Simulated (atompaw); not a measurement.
**Zinc: generating and testing a PAW (atompaw) potential**

Task: generate the file, and judge it by its logarithmic derivatives, its ghosts and its cutoff.

Program: atompaw 4.2.0.5. Reference atom: PBE, scalar-relativistic, spherical and spin-unpolarised. All values are calculated.

## (1) Settings

The settings as typed:

```
element                 : zinc (Zn, Z = 30)
type                    : PAW
frozen core             : [Ne]
valence charge          : 20
reference configuration : 3s2 3p6 3d10 4s2 4p0
partial waves           : 3s (bound): rc 0.80 bohr; 4s (bound): rc 1.45 bohr; 3p (bound): rc 1.10 bohr; 4p (bound, empty): rc 1.30 bohr; 3d (bound): rc 1.55 bohr; 3d channel at 1.2 Ry: rc 1.55 bohr
local potential         : troulliermartins scheme with l = 3 at 0 Ry, radius 1.20 bohr
core correction         : smooth core density matched at 1.20 bohr
augmentation charge     : sinc compensation charge, radius 1.20 bohr; PAW radius 1.55 bohr; waves and projectors: custom polynom2 7 10 vanderbiltortho
```

## (2) The generation run

File Zn.input:

```
Zn 30
GGA-PBE scalarrelativistic loggrid 1500 logderivrange -11 5 401
4 4 3 0 0 0
4 1 0
0 0 0
c
c
v
v
c
v
v
v
2
1.55 1.20 1.20 1.20
n
n
y
1.2
n
custom polynom2 7 10 vanderbiltortho sinc
3 0 troulliermartins
0.80
1.45
1.10
1.30
1.55
1.55
PWSCFOUT
UPFDX 0.0125d0 UPFXMIN -7.d0 UPFZMESH 30.d0
END
```

The run is started by

```
$ atompaw < Zn.input > Zn.log
```

What the program wrote to the file Zn (summary file):

```text
 Completed calculations for Zn (AE)

 Exchange-correlation type: GGA, Perdew-Burke-Ernzerhof

 Radial integration grid is logarithmic 
 r0 =   2.7940573E-04 h =   8.3821719E-03   n =      1500 rmax =   8.0000000E+01

 Scalar relativistic calculation

 AEatom converged in  35 iterations
   nz     =  30.00
   delta  =       9.608577959265E-17

 All Electron Orbital energies:         
  n  l      occupancy      energy
  1  0      2.0000000E+00 -7.0012894E+02
  2  0      2.0000000E+00 -8.5135850E+01
  3  0      2.0000000E+00 -9.4984032E+00
  4  0      2.0000000E+00 -4.3943888E-01
  2  1      6.0000000E+00 -7.3794732E+01
  3  1      6.0000000E+00 -6.1299703E+00
  4  1      0.0000000E+00 -8.1992200E-02
  3  2      1.0000000E+01 -7.4530839E-01

 Total energy
   Total                    :    -3592.03754354119701

 ---
 Completed calculations for Zn (SC)

 Exchange-correlation type: GGA, Perdew-Burke-Ernzerhof

 Radial integration grid is logarithmic 
 r0 =   2.7940573E-04 h =   8.3821719E-03   n =      1500 rmax =   8.0000000E+01

 Scalar relativistic calculation

 SCatom converged in   2 iterations
   nz     =  30.00
   delta  =       5.067675908817E-17

 Valence Electron Orbital energies:         
  n  l      occupancy      energy
   3  0      2.0000000E+00 -9.4984032E+00
   4  0      2.0000000E+00 -4.3943888E-01
   3  1      6.0000000E+00 -6.1299703E+00
   4  1      0.0000000E+00 -8.1992199E-02
   3  2      1.0000000E+01 -7.4530839E-01

 Total energy
   Total                    :    -3592.03754355128558
   Valence                  :     -549.85705402737369

 PAW parameters: 
       lmax =            2
         rc =    1.5561732900924636     
        irc =         1030
   rc_shape =    1.2000091477965622     
    rc_vloc =    1.2000091477965622     
    rc_core =    1.2000091477965622     
   Vloc: Norm-conserving Troullier-Martins with l= 3;e=   0.0000E+00
   Projector type: improved polynomial pseudization + Vanderbilt ortho.
   Sinc^2 compensation charge shape zeroed at   1.2000E+00

 Number of basis functions     6
 No.   n  nodes  l      Energy         Cp coeff         Occ
  1    3    2    0   -0.9498403E+01  0.1286853E+00  0.2000000E+01
  2    4    3    0   -0.4394389E+00  0.4222692E+01  0.2000000E+01
  3    3    1    1   -0.6129970E+01  0.1202983E+01  0.6000000E+01
  4    4    2    1   -0.8199220E-01 -0.2585689E+02  0.0000000E+00
  5    3    0    2   -0.7453084E+00  0.2301742E+01  0.1000000E+02
  6  999    1    2    0.1200000E+01 -0.2208462E+01  0.0000000E+00

 Eigenvalues of overlap operator (in the basis of projectors):
    1        6.25154976E-01
    2        2.13070286E+00
    3        4.64553777E+00
    4        3.06874845E+02
    5        2.59086114E+03
    6        5.39430924E+05

 Orbital leakage outside PAW augmentation regions
   orb  is_core?  %out_of_sphere
   1 0    T          -0.00
   2 0    T           0.00
   3 0    F           0.55
   4 0    F          87.48
   2 1    T           0.00
   3 1    F           1.32
   4 1    F          97.12
   3 2    F          11.14

 Summary of PAW energies
   Total valence energy     :   -549.85774431927393
   Smooth energy            :     35.71059659506275
   One center               :   -585.56834091433666
   Smooth kinetic           :     45.31574426160544
   Vloc energy              :    -26.46814563918943
   Smooth exch-corr         :    -11.41208850723942
   One-center xc            :   -131.61043943779723
```

Run time: 5.1 s. Hardware: 1 thread of Intel Xeon Platinum 8375C at 2.90GHz, shared host.

All-electron and pseudo partial waves u(r) = r·R(r), from the program's wave files:

```csv
r (bohr),3d AE,3d PS
0.060,0.0376,0.0003
0.119,0.1761,0.0020
0.179,0.3734,0.0066
0.238,0.5694,0.0150
0.298,0.7397,0.0282
0.358,0.8696,0.0464
0.417,0.9575,0.0692
0.477,1.0105,0.0975
0.537,1.0336,0.1305
0.596,1.0338,0.1673
0.656,1.0174,0.2085
0.715,0.9900,0.2518
0.775,0.9546,0.2974
0.835,0.9146,0.3428
0.894,0.8729,0.3854
0.954,0.8295,0.4244
1.013,0.7870,0.4572
1.073,0.7445,0.4841
1.133,0.7033,0.5044
1.192,0.6645,0.5188
1.252,0.6267,0.5283
1.312,0.5908,0.5324
1.371,0.5573,0.5292
1.431,0.5252,0.5164
1.490,0.4953,0.4943
1.550,0.4668,0.4668
```

## (3) Does it scatter like the atom?

Taken from the files of the generation run. The phase is arctan(r·u′/u) with u = r·R, unwrapped, with energies in Ry. A pole is an energy at which the radial function vanishes at the test radius. The pseudo phase is shifted by a multiple of π to meet the all-electron one at the reference energy. Levels narrower than the energy grid can be missing from the poles. The last column is the largest difference on the grid between −1 and +1 Ry.

| channel | radius (bohr) | reference (Ry) | poles AE | poles PS | window around the reference with phases within 0.05 rad (Ry) | largest difference near zero (rad) |
| --- | --- | --- | --- | --- | --- | --- |
| s | 1.56 | -0.44 | -9.32 | -9.32 | the whole range | 0.012 |
| p | 1.56 | -0.08 | -5.84 | -5.84 | below 2.5 | 0.002 |
| d | 1.56 | -0.75 | -0.05 | -0.05 | below 4.8 | 0.000 |

Phases (rad) along the scan:

```
E (Ry)    s AE    s PS    d AE    d PS
-11.00   1.312   1.310   1.381   1.382
-10.52   1.276   1.274   1.376   1.378
-10.04   1.165   1.162   1.372   1.374
 -9.56  -1.121  -1.121   1.367   1.369
 -9.08  -1.666  -1.667   1.362   1.364
 -8.60  -1.732  -1.733   1.356   1.358
 -8.12  -1.762  -1.763   1.350   1.352
 -7.64  -1.782  -1.783   1.343   1.345
 -7.16  -1.798  -1.800   1.335   1.337
 -6.68  -1.813  -1.815   1.327   1.329
 -6.20  -1.827  -1.829   1.317   1.319
 -5.72  -1.843  -1.845   1.307   1.308
 -5.24  -1.859  -1.861   1.294   1.296
 -4.76  -1.877  -1.879   1.279   1.281
 -4.28  -1.897  -1.899   1.261   1.263
 -3.80  -1.921  -1.923   1.238   1.240
 -3.32  -1.948  -1.950   1.208   1.210
 -2.84  -1.981  -1.982   1.166   1.168
 -2.36  -2.020  -2.022   1.100   1.102
 -1.88  -2.070  -2.071   0.975   0.976
 -1.40  -2.134  -2.135   0.637   0.638
 -0.92  -2.219  -2.219  -0.562  -0.562
 -0.44  -2.336  -2.336  -1.371  -1.371
  0.04  -2.501  -2.502  -1.598  -1.598
  0.52  -2.738  -2.742  -1.704  -1.704
  1.00  -3.058  -3.070  -1.774  -1.774
  1.48  -3.422  -3.446  -1.831  -1.831
  1.96  -3.750  -3.783  -1.885  -1.884
  2.44  -3.996  -4.032  -1.942  -1.941
  2.92  -4.168  -4.206  -2.009  -2.006
  3.40  -4.290  -4.329  -2.092  -2.087
  3.88  -4.378  -4.418  -2.203  -2.192
  4.36  -4.444  -4.486  -2.361  -2.336
  4.84  -4.496  -4.540  -2.594  -2.541
```

## (4) Cutoff and ghost test in a Bessel basis

This step uses the generator's waves and projectors in a separate script. Basis: spherical Bessel functions vanishing at 20 bohr, q² up to the cutoff; potential fixed at the reference.

Even at 400 Ry an occupied level stays 22 mRy from its reference, so no cutoffs are read. The ghost test is not conclusive.

## (5) Results

```
                                                quantity                                      value
                                                 cutoffs                             not determined
                                            bound ghosts                             not determined
largest phase difference near zero energy, channels read                                  0.012 rad
         lowest eigenvalue of the overlap (Bessel basis)                                  0.515 (s)
        share of valence orbitals outside the PAW sphere  3s 1 %, 4s 87 %, 3p 1 %, 4p 97 %, 3d 11 %
                                                UPF file                                    written
```

Even at 400 Ry an occupied level stays 22 mRy from its reference, so no cutoffs are read. Ghosts could not be judged. Near zero energy the phases of the channels with partial waves agree within 0.012 rad.
